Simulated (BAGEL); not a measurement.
# C3H3BN2 (SMILES CB(C#N)C#N): HF/6-31G(d) (density fitting with cc-pvqz-jkfit, spherical functions)

Aim: the vertical singlet–triplet gap of C3H3BN2 at HF/6-31G* (density fitting with cc-pvqz-jkfit, spherical functions), from 2 runs. 

The results are computed with BAGEL 1.2.2.

3 further runs of the same task are left out: 2 that didn't finish, 1 set aside as unsound or not needed.

### 1 Starting point

C3H3BN2: 9 atoms, total charge 0, spin state singlet. SMILES: `CB(C#N)C#N`. The shape is that of a PBE0-D4/def2-TZVP optimisation.

Bond lengths: C1–B2 1.544 Å, B2–C3 1.532 Å, C3–N4 1.152 Å, B2–C5 1.532 Å, C5–N6 1.152 Å, C1–H7 1.102 Å, C1–H8 1.090 Å, C1–H9 1.090 Å. Some angles: C1–B2–C3 121.5°, C1–B2–C5 121.5°, C3–B2–C5 116.9°, B2–C3–N4 178.2°, B2–C5–N6 178.3°, B2–C1–H7 105.6°, B2–C1–H8 113.4°, B2–C1–H9 113.5°, H7–C1–H8 106.3°, H7–C1–H9 106.4°.

### 2 A single-point energy at HF/6-31G(d) (density fitting with cc-pvqz-jkfit, spherical functions)

The input, calc.json:

```json
{ "bagel": [

{
  "title": "molecule",
  "basis": "6-31gs.json",
  "df_basis": "cc-pvqz-jkfit",
  "angstrom": "true",
  "geometry": [
    { "atom": "C", "xyz": [   -0.394000,   -0.580900,    0.985200 ] },
    { "atom": "B", "xyz": [    0.161500,    0.158400,   -0.251000 ] },
    { "atom": "C", "xyz": [    0.828000,   -0.599000,   -1.404100 ] },
    { "atom": "N", "xyz": [    1.327400,   -1.198500,   -2.252300 ] },
    { "atom": "C", "xyz": [    0.022200,    1.676300,   -0.406500 ] },
    { "atom": "N", "xyz": [   -0.094800,    2.819700,   -0.490600 ] },
    { "atom": "H", "xyz": [   -1.433900,   -0.843700,    0.730200 ] },
    { "atom": "H", "xyz": [    0.116700,   -1.521300,    1.194100 ] },
    { "atom": "H", "xyz": [   -0.444700,    0.042800,    1.878000 ] }
  ]
},
{
  "title": "hf",
  "charge": 0
},
{
  "title": "print",
  "file": "orbitals.molden",
  "orbitals": "true"
}

]}
```

The basis set 6-31G* is read from a file made from the Basis Set Exchange's data (not shown).

Run with:

```bash
BAGEL_NUM_THREADS=1 BAGEL calc.json > calc.out
```

Output:

```text
* using 1 threads per process

  ===============================================================
  ===============================================================

  *** Geometry ***

  { "atom" : "C", "xyz" : [     -0.744552,     -1.097742,      1.861758 ] },
  { "atom" : "B", "xyz" : [      0.305191,      0.299333,     -0.474321 ] },
  { "atom" : "C", "xyz" : [      1.564693,     -1.131946,     -2.653364 ] },
  { "atom" : "N", "xyz" : [      2.508422,     -2.264837,     -4.256230 ] },
  { "atom" : "C", "xyz" : [      0.041952,      3.167748,     -0.768174 ] },
  { "atom" : "N", "xyz" : [     -0.179146,      5.328461,     -0.927100 ] },
  { "atom" : "H", "xyz" : [     -2.709678,     -1.594362,      1.379878 ] },
  { "atom" : "H", "xyz" : [      0.220531,     -2.874840,      2.256522 ] },
  { "atom" : "H", "xyz" : [     -0.840361,      0.080880,      3.548906 ] },

  Number of auxiliary basis functions:      789

  Since a DF basis is specified, we compute 2- and 3-index integrals:
    o Being stored without compression. Storage requirement is 0.051 GB

  Number of basis functions:       90
  Number of electrons      :       40

    * METHOD: MOLECULE                             0.50

  *** RHF ***

  === Nuclear Repulsion ===
   159.2929053776

      * DIIS with orbital gradients will be used.

  === RHF iteration (6-31gs.json) ===
      0       -248.63914475          0.02308915           0.10
      1       -248.71636870          0.02291659           0.10
      2       -248.93884364          0.00229557           0.09
      3       -248.94304390          0.00064770           0.11
      4       -248.94342382          0.00019413           0.09
      5       -248.94348019          0.00009851           0.09
      6       -248.94349786          0.00005238           0.10
      7       -248.94350468          0.00002333           0.09
      8       -248.94350609          0.00001008           0.09
      9       -248.94350616          0.00000370           0.09
     10       -248.94350617          0.00000088           0.09
     11       -248.94350617          0.00000027           0.09
     12       -248.94350617          0.00000010           0.09
     13       -248.94350617          0.00000005           0.09
     14       -248.94350617          0.00000002           0.10
     15       -248.94350617          0.00000001           0.09
    * SCF iteration converged.

    * Permanent dipole moment:
           (    0.519113,     0.688996,    -1.150914) a.u.

    * METHOD: HF                                   1.76

    * METHOD: PRINT                                0.01

  ===============================================================
```

Wall time 2.5 s (1 thread of Intel Xeon 6975P-C (Granite Rapids), shared host); peak memory 0.18 GiB.

### 3 The triplet

The input, calc.json:

```json
{ "bagel": [

{
  "title": "molecule",
  "basis": "6-31gs.json",
  "df_basis": "cc-pvqz-jkfit",
  "angstrom": true,
  "geometry": [
    { "atom": "C", "xyz": [      -0.394000,      -0.580900,       0.985200 ] },
    { "atom": "B", "xyz": [       0.161500,       0.158400,      -0.251000 ] },
    { "atom": "C", "xyz": [       0.828000,      -0.599000,      -1.404100 ] },
    { "atom": "N", "xyz": [       1.327400,      -1.198500,      -2.252300 ] },
    { "atom": "C", "xyz": [       0.022200,       1.676300,      -0.406500 ] },
    { "atom": "N", "xyz": [      -0.094800,       2.819700,      -0.490600 ] },
    { "atom": "H", "xyz": [      -1.433900,      -0.843700,       0.730200 ] },
    { "atom": "H", "xyz": [       0.116700,      -1.521300,       1.194100 ] },
    { "atom": "H", "xyz": [      -0.444700,       0.042800,       1.878000 ] }
  ]
},

{
  "title": "uhf",
  "nopen": 2
},

{
  "title": "print",
  "file": "orbitals.molden",
  "orbitals": true
}

]}
```

The basis set 6-31G* is read from a file made from the Basis Set Exchange's data (not shown).

Run with:

```bash
BAGEL_NUM_THREADS=1 BAGEL calc.json > calc.out
```

Output:

```text
* using 1 threads per process

  ===============================================================
  ===============================================================

  *** Geometry ***

  { "atom" : "C", "xyz" : [     -0.744552,     -1.097742,      1.861758 ] },
  { "atom" : "B", "xyz" : [      0.305191,      0.299333,     -0.474321 ] },
  { "atom" : "C", "xyz" : [      1.564693,     -1.131946,     -2.653364 ] },
  { "atom" : "N", "xyz" : [      2.508422,     -2.264837,     -4.256230 ] },
  { "atom" : "C", "xyz" : [      0.041952,      3.167748,     -0.768174 ] },
  { "atom" : "N", "xyz" : [     -0.179146,      5.328461,     -0.927100 ] },
  { "atom" : "H", "xyz" : [     -2.709678,     -1.594362,      1.379878 ] },
  { "atom" : "H", "xyz" : [      0.220531,     -2.874840,      2.256522 ] },
  { "atom" : "H", "xyz" : [     -0.840361,      0.080880,      3.548906 ] },

  Number of auxiliary basis functions:      789

  Since a DF basis is specified, we compute 2- and 3-index integrals:
    o Being stored without compression. Storage requirement is 0.051 GB

  Number of basis functions:       90
  Number of electrons      :       40

    * METHOD: MOLECULE                             0.50

  *** Open-shell HF ***

  === Nuclear Repulsion ===
   159.2929053776

      * DIIS with orbital gradients will be used.

  === UHF iteration (6-31gs.json) ===
      0       -248.42194602          0.04087786           0.20
      1       -248.46824851          0.04562549           0.23
      2       -248.43678409          0.04817983           0.20
      3       -248.73544388          0.00240193           0.20
      4       -248.74315214          0.00133695           0.20
      5       -248.74717435          0.00085663           0.19
      6       -248.75017690          0.00058170           0.23
      7       -248.75179695          0.00050764           0.20
      8       -248.75280369          0.00040633           0.20
      9       -248.75399539          0.00028419           0.20
[... 23 lines of this table left out ...]
     33       -248.75458667          0.00000002           0.18
     34       -248.75458667          0.00000002           0.18
     35       -248.75458667          0.00000001           0.19
     36       -248.75458667          0.00000001           0.18
    * SCF iteration converged.

    * S^2 (UHF) is 2.3258

    * Permanent dipole moment:
           (    0.981184,     1.285361,    -2.138743) a.u.

    * METHOD: UHF                                  7.46

    * METHOD: PRINT                                0.01

  ===============================================================
```

Run time: 8.4 s. Hardware: 1 thread of Intel Xeon 6975P-C (Granite Rapids), shared host; peak memory 0.18 GiB.

### 4 What came out

Level: HF/6-31G* (density fitting with cc-pvqz-jkfit, spherical functions).

| quantity | value |
| --- | --- |
| singlet: total energy | -248.94351 Eh |
| singlet: dipole moment | 3.66 D |
| singlet: HOMO energy | -13.35 eV |
| singlet: LUMO energy | 0.12 eV |
| singlet: HOMO–LUMO gap | 13.47 eV |
| triplet: total energy | -248.75459 Eh |
| triplet: dipole moment | 6.82 D |
| triplet: ⟨S²⟩ | 2.326 |
| vertical energy of the triplet above the singlet | 5.141 eV |

**Reading.** At this shape the triplet lies 5.14 eV (496 kJ/mol) above the singlet. ⟨S²⟩ (triplet) is 2.33 where a pure triplet has 2.00: the reference is spin-contaminated.
